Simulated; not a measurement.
# Bi2Ru: one candidate structure

Aim: relax Bi2Ru from this start, AlB2 type (P6/mmm, No. 191), and see where it ends.

Computed with an electronic-structure code (DFT PBE, scalar-relativistic, plane waves, PAW, unless a step's input says otherwise).

### 1 The system as given

The structure is hexagonal, space group P6/mmm (No. 191). Conventional cell: a = 4.211 Å, b = 4.211 Å, c = 4.547 Å, α = 90.00°, β = 90.00°, γ = 120.00°. Around Bi (site symmetry -6m2) lie 3 Bi at 2.43 Å. Ru (site symmetry 6/mmm) has 12 Bi at 3.33 Å as nearest neighbours.

Structure file:

```cif
data_structure
_symmetry_space_group_name_H-M 'P6/mmm'
_symmetry_Int_Tables_number 191
_cell_length_a 4.2115
_cell_length_b 4.2115
_cell_length_c 4.5473
_cell_angle_alpha 90.000
_cell_angle_beta 90.000
_cell_angle_gamma 120.000
_cell_volume 69.85
loop_
_atom_site_label
_atom_site_type_symbol
_atom_site_symmetry_multiplicity
_atom_site_Wyckoff_symbol
_atom_site_fract_x
_atom_site_fract_y
_atom_site_fract_z
_atom_site_occupancy
Bi1 Bi 2 d 0.33333 0.66667 0.50000 1
Ru1 Ru 1 a 0.00000 0.00000 0.00000 1
```

This is candidate A: AlB2 type (P6/mmm, No. 191).

### 2 A first look at the start (candidate A)

File input.yaml:

```yaml
crystal:
  lattice:
    - [4.2114954001, 0.0, 0.0]
    - [-2.1057477001, 3.6472620044, 0.0]
    - [0.0, 0.0, 4.5472956978]
  atoms:
    - { symbol: Bi, position: [0.3333333333, 0.6666666667, 0.5] }
    - { symbol: Bi, position: [0.6666666667, 0.3333333333, 0.5] }
    - { symbol: Ru, position: [0.0, 0.0, 0.0] }
basis:
  ecutwfc: 420
kpoints:
  mp_grid: { grid: [6, 6, 4] }
hamiltonian:
  xc: pbe
scf:
  occupations: { method: gaussian, width: 0.1 }
  lower_state_search: "off"
output:
  forces: true
  stress: true
  eigenvalues: true
```

The run is started by

```bash
$ dft run input.yaml --threads 1 --pin off --max-ram 2560MiB --backend cpu --events-out ev --progress --plain --runs-dir out
```

Output, cut to the lines that bear on the results:

```text
Warning: RAYON_NUM_THREADS=1 ignored (pool sized by the plan → 1); use --threads N
[...]
Pseudopotentials: kind: paw
Pseudopotential: Bi, paw, valence charge 15, recommended cutoff 420 eV (normal), Bi.paw
Pseudopotential: Ru, paw, valence charge 16, recommended cutoff 420 eV (normal), Ru.paw
Functional definition: PBE
[...]
Crystal: 3 atoms, lattice volume = 69.848 Å³
Basis set: ecut = 420 eV, 1377 PW (Γ), exchange–correlation on 60×60×64 points (8 copies of the dense FFT grid, shifted against one another)
Bands: 28, of which v1, the nominal top of the filled ones, is band 23 counted from 1 (22 counted from 0)
Symmetry: 24 space group operations
Space group: P6/mmm (ITA 191), of the structure as read, at distance tolerance 4.1e-5 Å
[...]
SCF iter   7: F=-30661.539366 eV  HF=-30661.539366 eV  |F-HF|=4.11e-10  |Δ(HF+E_count)|=   3.28e-8  Δρ=3.69e-6  dr2=1.23e-8  ethr=2.17e-10  ⟨swp⟩=6.5  Hψ=2286  notcnv=0
[...]
SCF converged after 7 iterations
Free energy (F): -30661.539366 eV
[...]
E sigma→0 (E₀):  -30661.526424 eV
Entropy (-TS):   -0.025883 eV (-8.628 meV/atom)
Fermi energy:    15.447661 eV
[...]
--- Forces (eV/Å), atoms counted from 1 ---
  atom   1  Bi     0.00000000     0.00000000     0.00000000
  atom   2  Bi     0.00000000    -0.00000000     0.00000000
  atom   3  Ru     0.00000000     0.00000000     0.00000000
[...]
--- Stress (GPa, compression-positive) ---
       73.303985       0.000000       0.000000
        0.000000      73.303985       0.000000
        0.000000       0.000000     -11.349441
  P = ⅓ Tr σ = 45.0862 GPa (450.862 kbar)
--- Band table (eV; the first three rows and the last of 21) ---
[...]
```

Wall time 2 s (1 thread of Arm Neoverse V2, shared host); peak memory 0.34 GiB.

Read-out: pressure 45.1 GPa, largest force 0.00 eV/Å, gap on this mesh none (metal). Stress or forces are large, so a loose relaxation on a coarse mesh comes first.

### 3 A loose first relaxation (candidate A)

input.yaml, as its differences from that of step 2:

```diff
@@ -22 +22,6 @@
   eigenvalues: true
+relax:
+  adjacent_minimum: "off"
+  f_tol: 0.04
+  max_steps: 70
+  cell: { stress_tol: 0.4 }
```

The run is started by

```bash
$ dft run input.yaml --threads 1 --pin off --max-ram 2560MiB --backend cpu --events-out ev --progress --plain --runs-dir out
```

Output:

```text
Warning: RAYON_NUM_THREADS=1 ignored (pool sized by the plan → 1); use --threads N
Engine: dft, aarch64-unknown-linux-gnu
[... 4 set-up lines as earlier in the session ...]
  parameter kappa = 0.804
  parameter beta = 0.06672455060314922
  exchange = pbe_x(kappa = kappa, mu = beta*pi^2/3)
  correlation = pbe_c(beta = beta)
Crystal: 3 atoms, lattice volume = 69.848 Å³
Basis set: ecut = 420 eV, 1377 PW (Γ), exchange–correlation on 60×60×64 points (8 copies of the dense FFT grid, shifted against one another)
Bands: 28, of which v1, the nominal top of the filled ones, is band 23 counted from 1 (22 counted from 0)
[... 2 set-up lines as earlier in the session ...]
k-points: 21 of 144
Non-local potential: Bi, projectors of the file, l = 0: 2, l = 1: 2, l = 2: 2, l = 3: 2
Non-local potential: Ru, projectors of the file, l = 0: 3, l = 1: 2, l = 2: 2, l = 3: 1
PAW form: soft (Blöchl's): semilocal exchange-correlation on the pseudo side does not see the compensation charge
PAW one-centre angular grid: Bi, 590 points (default); XC on 64 Gauss nodes
PAW one-centre angular grid: Ru, 590 points (default); XC on 64 Gauss nodes
Initial density: superposition of atomic densities (neutral atoms: chi_scale 0, normalization atom), corrected by the library's trained network
Initial wavefunctions: pseudopotential atomic-orbital guess
Functional: x = pbe(κ = 0.804, μ = 0.2195149727645171), c = pbe(β = 0.06672455060314922)
SCF iter   1: F=—  HF=-30661.538668 eV  |F-HF|=—  |Δ(HF+E_count)|=         —  Δρ=4.68e-3  dr2=7.88e-3  ethr=1.77e-3  ⟨swp⟩=6.5  Hψ=2549  notcnv=0
preconditioner: auto → Kerker (q_TF=auto, 2.545 Å⁻¹)  [metal: Δε(μ)=0.024 eV  Ē_g=17.699 eV  σ=0.100 eV  W_gap=0.13  n_scr=20 (ndim 8)  ℏωp=27.4 eV  f_vac=0.000  D(μ)=5.44/eV (n_scr^D=70)]
SCF iter   2: F=—  HF=-30661.539629 eV  |F-HF|=—  |Δ(HF+E_count)|=   9.61e-4  Δρ=1.98e-3  dr2=2.34e-3  ethr=1.71e-5  ⟨swp⟩=2.7  Hψ=1171  notcnv=0
SCF iter   3: F=—  HF=-30661.539407 eV  |F-HF|=—  |Δ(HF+E_count)|=   2.22e-4  Δρ=5.94e-4  dr2=3.57e-4  ethr=5.08e-6  ⟨swp⟩=2.3  Hψ=837  notcnv=0
SCF iter   4: F=—  HF=-30661.539347 eV  |F-HF|=—  |Δ(HF+E_count)|=   5.99e-5  Δρ=1.15e-4  dr2=1.81e-5  ethr=7.76e-7  ⟨swp⟩=2.0  Hψ=731  notcnv=0
SCF iter   5: F=—  HF=-30661.539366 eV  |F-HF|=—  |Δ(HF+E_count)|=   1.89e-5  Δρ=4.55e-5  dr2=1.86e-6  ethr=3.94e-8  ⟨swp⟩=2.3  Hψ=1001  notcnv=0
SCF iter   6: F=—  HF=-30661.539366 eV  |F-HF|=—  |Δ(HF+E_count)|=   6.37e-8  Δρ=1.59e-5  dr2=2.31e-7  ethr=4.05e-9  ⟨swp⟩=2.0  Hψ=663  notcnv=0
SCF iter   7: F=-30661.539366 eV  HF=-30661.539366 eV  |F-HF|=4.00e-10  |Δ(HF+E_count)|=   3.26e-8  Δρ=3.67e-6  dr2=1.23e-8  ethr=2.17e-10  ⟨swp⟩=6.4  Hψ=2275  notcnv=0
SCF 1 converged in 7 iterations: F = -30661.539366 eV  dr2 = 1.23e-8
relax step   1: F+E_penalty+E_count = -30661.53936595 eV  Δ(F+E_penalty+E_count) = +0.000e0 eV  max|allowed force component| = 5.674e-16 eV/Å  Δτ_max = 0.0000 Å  P = +45.086 GPa  Ω = 69.848 Å³  (7 SCF iters, dr2 threshold 1.00e-7 eV, accepted)
Crystal: 3 atoms, lattice volume = 76.071 Å³
Basis set: ecut = 420 eV, 1509 PW (Γ), exchange–correlation on 60×60×64 points (8 copies of the dense FFT grid, shifted against one another)
Initial density: handed on by an earlier stage of this run
Initial wavefunctions: those handed on with the density
iter 1 solved again at ethr=5.78e-5 eV; its pass at ethr=3.10e-3 eV (dr2=2.66e-2 eV) is discarded
SCF iter   1: F=—  HF=-30664.104149 eV  |F-HF|=—  |Δ(HF+E_count)|=         —  Δρ=7.97e-3  dr2=2.67e-2  ethr=5.78e-5  ⟨swp⟩=1.9  Hψ=3713  notcnv=0
preconditioner: auto → Kerker (q_TF=auto, 2.509 Å⁻¹)  [metal: Δε(μ)=0.029 eV  Ē_g=17.099 eV  σ=0.100 eV  W_gap=0.16  n_scr=20 (ndim 8)  ℏωp=26.2 eV  f_vac=0.000  D(μ)=5.88/eV (n_scr^D=70)]
SCF iter   2: F=—  HF=-30664.100641 eV  |F-HF|=—  |Δ(HF+E_count)|=   3.51e-3  Δρ=4.25e-3  dr2=1.05e-2  ethr=5.78e-5  ⟨swp⟩=1.0  Hψ=588  notcnv=0
SCF iter   3: F=—  HF=-30664.098560 eV  |F-HF|=—  |Δ(HF+E_count)|=   2.08e-3  Δρ=5.68e-4  dr2=3.49e-4  ethr=2.28e-5  ⟨swp⟩=1.4  Hψ=708  notcnv=0
SCF iter   4: F=—  HF=-30664.098521 eV  |F-HF|=—  |Δ(HF+E_count)|=   3.87e-5  Δρ=2.40e-4  dr2=5.11e-5  ethr=7.59e-7  ⟨swp⟩=2.2  Hψ=786  notcnv=0
SCF iter   5: F=—  HF=-30664.098499 eV  |F-HF|=—  |Δ(HF+E_count)|=   2.28e-5  Δρ=6.94e-5  dr2=7.66e-6  ethr=1.11e-7  ⟨swp⟩=2.4  Hψ=963  notcnv=0
SCF iter   6: F=—  HF=-30664.098497 eV  |F-HF|=—  |Δ(HF+E_count)|=   1.14e-6  Δρ=2.39e-5  dr2=7.29e-7  ethr=1.67e-8  ⟨swp⟩=2.2  Hψ=803  notcnv=0
SCF iter   7: F=-30664.098497 eV  HF=-30664.098497 eV  |F-HF|=1.67e-9  |Δ(HF+E_count)|=   7.23e-8  Δρ=8.38e-6  dr2=4.05e-8  ethr=6.52e-10  ⟨swp⟩=5.7  Hψ=2373  notcnv=0
SCF 2 converged in 7 iterations: F = -30664.098497 eV  dr2 = 4.05e-8
relax step   2: F+E_penalty+E_count = -30664.09849738 eV  Δ(F+E_penalty+E_count) = -2.559e0 eV  max|allowed force component| = 5.921e-16 eV/Å  Δτ_max = 0.0000 Å  P = +24.856 GPa  Ω = 76.071 Å³  energy of the carried Pulay correction = -2.378e-3 eV  (7 SCF iters, dr2 threshold 3.00e-7 eV, accepted)
Crystal: 3 atoms, lattice volume = 80.152 Å³
Basis set: ecut = 420 eV, 1605 PW (Γ), exchange–correlation on 60×60×64 points (8 copies of the dense FFT grid, shifted against one another)
iter 1 solved again at ethr=1.18e-4 eV; its pass at ethr=3.10e-3 eV (dr2=5.41e-2 eV) is discarded
SCF iter   1: F=—  HF=-30665.882509 eV  |F-HF|=—  |Δ(HF+E_count)|=         —  Δρ=7.35e-3  dr2=5.39e-2  ethr=1.18e-4  ⟨swp⟩=1.6  Hψ=3898  notcnv=0
preconditioner: auto → Kerker (q_TF=auto, 2.487 Å⁻¹)  [metal: Δε(μ)=0.033 eV  Ē_g=16.675 eV  σ=0.100 eV  W_gap=0.18  n_scr=20 (ndim 8)  ℏωp=25.6 eV  f_vac=0.000  D(μ)=6.24/eV (n_scr^D=70)]
SCF iter   2: F=—  HF=-30665.876872 eV  |F-HF|=—  |Δ(HF+E_count)|=   5.64e-3  Δρ=3.77e-3  dr2=9.75e-3  ethr=1.17e-4  ⟨swp⟩=1.0  Hψ=588  notcnv=0
SCF iter   3: F=—  HF=-30665.876325 eV  |F-HF|=—  |Δ(HF+E_count)|=   5.47e-4  Δρ=1.19e-3  dr2=1.32e-3  ethr=2.12e-5  ⟨swp⟩=1.0  Hψ=588  notcnv=0
SCF iter   4: F=—  HF=-30665.876364 eV  |F-HF|=—  |Δ(HF+E_count)|=   3.95e-5  Δρ=2.68e-4  dr2=4.41e-5  ethr=2.86e-6  ⟨swp⟩=1.7  Hψ=670  notcnv=0
SCF iter   5: F=—  HF=-30665.876437 eV  |F-HF|=—  |Δ(HF+E_count)|=   7.30e-5  Δρ=5.93e-5  dr2=3.26e-6  ethr=9.58e-8  ⟨swp⟩=2.0  Hψ=764  notcnv=0
SCF iter   6: F=—  HF=-30665.876438 eV  |F-HF|=—  |Δ(HF+E_count)|=   5.41e-7  Δρ=1.85e-5  dr2=4.64e-7  ethr=6.52e-10  ⟨swp⟩=6.9  Hψ=2795  notcnv=0
SCF iter   7: F=-30665.876438 eV  HF=-30665.876438 eV  |F-HF|=3.47e-9  |Δ(HF+E_count)|=   6.17e-8  Δρ=4.28e-6  dr2=2.02e-8  ethr=6.52e-10  ⟨swp⟩=4.5  Hψ=1851  notcnv=0
SCF 3 converged in 7 iterations: F = -30665.876438 eV  dr2 = 2.02e-8
relax step   3: F+E_penalty+E_count = -30665.87643751 eV  Δ(F+E_penalty+E_count) = -1.778e0 eV  max|allowed force component| = 3.701e-16 eV/Å  Δτ_max = 0.0000 Å  P = +11.978 GPa  Ω = 80.152 Å³  energy of the carried Pulay correction = -3.936e-3 eV  (7 SCF iters, dr2 threshold 3.00e-7 eV, accepted)
[... from here on, the SCF cycles and remarks between the steps are left out ...]
relax step   4: F+E_penalty+E_count = -30666.93765445 eV  Δ(F+E_penalty+E_count) = -1.061e0 eV  max|allowed force component| = 4.688e-16 eV/Å  Δτ_max = 0.0000 Å  P = +4.751 GPa  Ω = 81.399 Å³  energy of the carried Pulay correction = -4.519e-3 eV  (7 SCF iters, dr2 threshold 3.00e-7 eV, accepted)
relax step   5: F+E_penalty+E_count = -30667.59193986 eV  Δ(F+E_penalty+E_count) = -6.543e-1 eV  max|allowed force component| = 4.194e-16 eV/Å  Δτ_max = 0.0000 Å  P = +1.081 GPa  Ω = 80.396 Å³  energy of the carried Pulay correction = -4.335e-3 eV  (6 SCF iters, dr2 threshold 3.00e-7 eV, accepted)
relax step   6: F+E_penalty+E_count = -30668.05511240 eV  Δ(F+E_penalty+E_count) = -4.632e-1 eV  max|allowed force component| = 6.908e-16 eV/Å  Δτ_max = 0.0000 Å  P = -0.488 GPa  Ω = 78.055 Å³  energy of the carried Pulay correction = -3.674e-3 eV  (6 SCF iters, dr2 threshold 3.00e-7 eV, accepted)
relax step   7: F+E_penalty+E_count = -30668.38755002 eV  Δ(F+E_penalty+E_count) = -3.324e-1 eV  max|allowed force component| = 2.961e-16 eV/Å  Δτ_max = 0.0000 Å  P = -0.387 GPa  Ω = 74.896 Å³  energy of the carried Pulay correction = -2.687e-3 eV  (6 SCF iters, dr2 threshold 3.00e-7 eV, accepted)
relax step   8: F+E_penalty+E_count = -30668.47626563 eV  Δ(F+E_penalty+E_count) = -8.872e-2 eV  max|allowed force component| = 4.441e-16 eV/Å  Δτ_max = 0.0000 Å  P = +1.547 GPa  Ω = 71.466 Å³  energy of the carried Pulay correction = -1.547e-3 eV  (6 SCF iters, dr2 threshold 3.00e-7 eV, accepted)
relax step   9: F+E_penalty+E_count = -30668.48580295 eV  Δ(F+E_penalty+E_count) = -9.537e-3 eV  max|allowed force component| = 1.357e-16 eV/Å  Δτ_max = 0.0000 Å  P = +0.348 GPa  Ω = 72.686 Å³  energy of the carried Pulay correction = -1.972e-3 eV  (6 SCF iters, dr2 threshold 3.00e-7 eV, accepted)
relax step  10: F+E_penalty+E_count = -30668.48656685 eV  Δ(F+E_penalty+E_count) = -7.639e-4 eV  max|allowed force component| = 9.869e-17 eV/Å  Δτ_max = 0.0000 Å  P = -0.374 GPa  Ω = 73.034 Å³  energy of the carried Pulay correction = -2.108e-3 eV  (6 SCF iters, dr2 threshold 3.00e-7 eV, accepted)
relax step  11: F+E_penalty+E_count = -30668.62265410 eV  Δ(F+E_penalty+E_count) = -1.361e-1 eV  max|allowed force component| = 1.974e-16 eV/Å  Δτ_max = 0.0000 Å  P = +2.654 GPa  Ω = 73.034 Å³  stress off target by 4.12e0 GPa  SCF on the basis re-selected at this cell (its energy is not comparable with the rows above)  (6 SCF iters)
relax step  12: F+E_penalty+E_count = -30668.65187733 eV  Δ(F+E_penalty+E_count) = -2.922e-2 eV  max|allowed force component| = 3.331e-16 eV/Å  Δτ_max = 0.0000 Å  P = +0.855 GPa  Ω = 74.488 Å³  energy of the carried Pulay correction = -4.341e-4 eV  (6 SCF iters, dr2 threshold 3.00e-7 eV, accepted)
relax step  13: F+E_penalty+E_count = -30668.65499204 eV  Δ(F+E_penalty+E_count) = -3.115e-3 eV  max|allowed force component| = 3.084e-16 eV/Å  Δτ_max = 0.0000 Å  P = -0.133 GPa  Ω = 75.418 Å³  energy of the carried Pulay correction = -7.360e-4 eV  (6 SCF iters, dr2 threshold 3.00e-7 eV, accepted)
iter 1 solved again at ethr=3.00e-8 eV; its pass at ethr=3.10e-3 eV (dr2=1.38e-5 eV) is discarded
SCF iter   1: F=—  HF=-30668.655370 eV  |F-HF|=—  |Δ(HF+E_count)|=         —  Δρ=2.48e-4  dr2=1.36e-6  ethr=3.00e-8  ⟨swp⟩=4.0  Hψ=4188  notcnv=0
preconditioner: auto → Kerker (q_TF=auto, 2.512 Å⁻¹)  [metal: Δε(μ)=0.030 eV  Ē_g=16.502 eV  σ=0.100 eV  W_gap=0.17  n_scr=26 (ndim 8)  ℏωp=26.4 eV  f_vac=0.000  D(μ)=6.15/eV (n_scr^D=68)]
SCF iter   2: F=—  HF=-30668.655538 eV  |F-HF|=—  |Δ(HF+E_count)|=   1.68e-4  Δρ=1.26e-4  dr2=3.39e-7  ethr=2.95e-9  ⟨swp⟩=1.2  Hψ=595  notcnv=0
iter 3 did not close the SCF: its close was put off for the readings that it lacked (scf_convergence_deferred on its scf_iter line)
SCF iter   3: F=-30668.655591 eV  HF=-30668.655591 eV  |F-HF|=3.98e-8  |Δ(HF+E_count)|=   5.33e-5  Δρ=3.95e-6  dr2=1.11e-9  ethr=7.37e-10  ⟨swp⟩=1.1  Hψ=591  notcnv=0
iter 4 did not close the SCF: its close was put off for the readings that it lacked (scf_convergence_deferred on its scf_iter line)
SCF iter   4: F=-30668.655591 eV  HF=-30668.655591 eV  |F-HF|=6.04e-10  |Δ(HF+E_count)|=   3.81e-8  Δρ=6.40e-7  dr2=1.03e-10  ethr=2.40e-12  ⟨swp⟩=2.4  Hψ=1088  notcnv=0
iter 5 did not close the SCF: its close was put off for the readings that it lacked (scf_convergence_deferred on its scf_iter line)
SCF iter   5: F=-30668.655591 eV  HF=-30668.655591 eV  |F-HF|=1.46e-11  |Δ(HF+E_count)|=  6.40e-10  Δρ=1.25e-7  dr2=1.71e-11  ethr=1.00e-12  ⟨swp⟩=1.0  Hψ=588  notcnv=0
SCF iter   6: F=-30668.655591 eV  HF=-30668.655591 eV  |F-HF|=1.09e-11  |Δ(HF+E_count)|=  1.09e-11  Δρ=5.54e-8  dr2=1.39e-12  ethr=1.00e-12  ⟨swp⟩=2.2  Hψ=1667  notcnv=0
SCF 14 converged in 6 iterations: F = -30668.655591 eV  dr2 = 1.39e-12
relax step  14: F+E_penalty+E_count = -30668.65559102 eV  Δ(F+E_penalty+E_count) = -5.990e-4 eV  max|allowed force component| = 2.714e-16 eV/Å  Δτ_max = 0.0000 Å  P = -0.151 GPa  Ω = 75.418 Å³  stress off target by 1.65e-1 GPa  SCF on the basis re-selected at this cell (its energy is not comparable with the rows above)  (6 SCF iters)
basis re-selected at this cell: Δ(F+E_penalty+E_count) = -5.990e-4 eV, ΔP = -0.018 GPa vs the last step (what re-selecting the basis moved, of the pressure what is left beyond the Pulay correction that the steps carried, after the strain that the cell walked since its last selection, with what the two solves' SCF thresholds leave and, on support functions, any second-order correction that the steps lacked; it is no measure of the basis error at this ecutwfc). This SCF's stress stands 1.65e-1 GPa from its target on what of the cell is left free (relax.cell.stress_tol is 4.00e-1 GPa) and its largest allowed force component is 2.71e-16 eV/Å (relax.f_tol is 4.00e-2 eV/Å): within both
SCF converged after 6 iterations
Free energy (F): -30668.655591 eV
Harris-Foulkes:  -30668.655591 eV  (|F-HF|=1.09e-11)
Internal energy: -30668.624862 eV  (E = F + TS)
E sigma→0 (E₀):  -30668.640226 eV
Entropy (-TS):   -0.030729 eV (-10.243 meV/atom)
Fermi energy:    13.678074 eV
--- Per-component energies (eV) ---
  E_band       = -292.097667
  E_kinetic    = 1119.384968
  E_local      = -4394.856061  (includes V_loc(G=0)·N_el)
  E_nonlocal   = 1468.893465
  E_hartree    = 1417.994295
  E_xc         = -491.643555
  E_vxc        = -525.512425  (∫ρ·V_xc dr)
  E_paw        = -24788.565103  (= ΣΔE_a)
  E_vpaw       = -795.995162  (= ΣTr[D̂ρ^β])
  E_aug_tail   = -0.001025  (compensation charges beyond the density's cutoff)
  E_ewald      = -4999.831847
  E_smearing   = -0.030729  (= −TS)
  E_closure    = 0.000000  (closes the sum)
  Σ components = -30668.655591   (vs F -30668.655591, Δ=0.00e0)
--- Forces (eV/Å), atoms counted from 1 ---
  atom   1  Bi     0.00000000     0.00000000    -0.00000000
  atom   2  Bi    -0.00000000    -0.00000000     0.00000000
  atom   3  Ru     0.00000000     0.00000000     0.00000000
  max |Σ_I F_I| component: 7.40e-17 eV/Å
--- Stress (GPa, compression-positive) ---
       -0.164986      -0.000000      -0.000000
       -0.000000      -0.164986       0.000000
       -0.000000       0.000000      -0.121799
  P = ⅓ Tr σ = -0.1506 GPa (-1.506 kbar)
--- Band table (eV; the first three rows and the last of 21) ---
  k-point 0: bands = ["-57.9296", "-27.9897", "-27.9897", "-27.8343", "-9.5097", "-9.3722", "-9.3722", "-9.2632", "-9.2365", "-9.2365", "-9.1744", "-9.1744", "-9.1009", "-9.1009", "-0.0850", "4.6378", "9.4389", "9.4389", "11.8686", "13.2057", "13.2057", "13.6249", "13.6249", "14.3361", "14.3361", "14.8384", "16.0291", "20.6933"]
  k-point 1: bands = ["-57.9276", "-27.9867", "-27.9867", "-27.8684", "-9.3869", "-9.3675", "-9.3675", "-9.2880", "-9.2880", "-9.1707", "-9.1707", "-9.1395", "-9.1395", "-9.1189", "0.6625", "5.3561", "10.2460", "10.2460", "10.7200", "12.1862", "12.1862", "13.2429", "13.9428", "13.9428", "15.3511", "15.3511", "15.8108", "16.1088"]
  k-point 2: bands = ["-57.9256", "-27.9836", "-27.9836", "-27.9023", "-9.3620", "-9.3620", "-9.3396", "-9.3396", "-9.2646", "-9.1789", "-9.1789", "-9.1658", "-9.1658", "-8.9726", "1.8207", "6.5189", "7.7891", "11.7178", "11.7178", "11.8334", "11.8334", "12.4338", "12.7157", "12.7157", "14.6143", "17.3764", "18.1233", "18.1233"]
  k-point 20: bands = ["-57.9256", "-27.9837", "-27.9837", "-27.9023", "-9.5165", "-9.3611", "-9.3572", "-9.3572", "-9.2605", "-9.2605", "-9.1585", "-9.0212", "-9.0212", "-8.9950", "3.4548", "3.4548", "9.6277", "9.6277", "9.9868", "12.3310", "12.3310", "12.9559", "13.3676", "13.3676", "16.1864", "16.3110", "16.3110", "18.3204"]
--- Relaxed structure (12 steps of the walk, 12 accepted, 2 SCFs on fresh bases) ---
  F+E_penalty+E_count = -30668.65559102 eV   max|allowed force component| = 2.714e-16 eV/Å   (the final SCF, on the basis selected at the relaxed cell)
  cell:  # Å, volume = 75.4182 Å³
    - [5.1598947347668345, 3.536829070309694e-11, 0.0]
    - [-2.579947367414047, 4.468599921143963, 0.0]
    - [0.0, 0.0, 3.270875635137506]
  atoms:
    - { symbol: Bi, position: [0.33333333333333337, 0.6666666666666667, 0.5000000000000001] }
    - { symbol: Bi, position: [0.6666666666666666, 0.33333333333333337, 0.5000000000000001] }
    - { symbol: Ru, position: [3.7799273810375433e-35, 1.873837522952283e-34, 0.0] }
```

Run time: 30 s. Hardware: 1 thread of Arm Neoverse V2, shared host; peak memory 0.36 GiB.

The steps of the relaxation:

| step | E - E(step 1) (eV/cell) | largest force component (eV/Å) | pressure (GPa) | volume (Å³) |
| --- | --- | --- | --- | --- |
| 1 | 0.0000 | 0.0000 | 45.09 | 69.85 |
| 2 | -2.5591 | 0.0000 | 24.86 | 76.07 |
| 3 | -4.3371 | 0.0000 | 11.98 | 80.15 |
| 4 | -5.3983 | 0.0000 | 4.75 | 81.40 |
| 5 | -6.0526 | 0.0000 | 1.08 | 80.40 |
| 6 | -6.5157 | 0.0000 | -0.49 | 78.06 |
| 7 | -6.8482 | 0.0000 | -0.39 | 74.90 |
| 8 | -6.9369 | 0.0000 | 1.55 | 71.47 |
| 9 | -6.9464 | 0.0000 | 0.35 | 72.69 |
| 10 | -6.9472 | 0.0000 | -0.37 | 73.03 |
| 11 | -7.0833 | 0.0000 | 2.65 | 73.03 |
| 12 | -7.1125 | 0.0000 | 0.85 | 74.49 |
| 13 | -7.1156 | 0.0000 | -0.13 | 75.42 |
| 14 | -7.1162 | 0.0000 | -0.15 | 75.42 |

Step 1 is the start. Steps 11, 14 each repeat the geometry before them on a plane-wave basis chosen anew, so the energy can jump there without any move.

|  | before | after | change |
| --- | --- | --- | --- |
| a (Å) | 4.211 | 5.160 | +22.5 % |
| b (Å) | 4.211 | 5.160 | +22.5 % |
| c (Å) | 4.547 | 3.271 | -28.1 % |
| volume (Å³/atom) | 23.28 | 25.14 | +8.0 % |
| shortest distance (Å) | 2.432 | 2.979 | +22.5 % |
| space group (0.01 Å) | P6/mmm | P6/mmm | same |

The run keeps the 24 symmetry operations of the start, so it could not have lowered the symmetry.

[end of part 1 of 3]
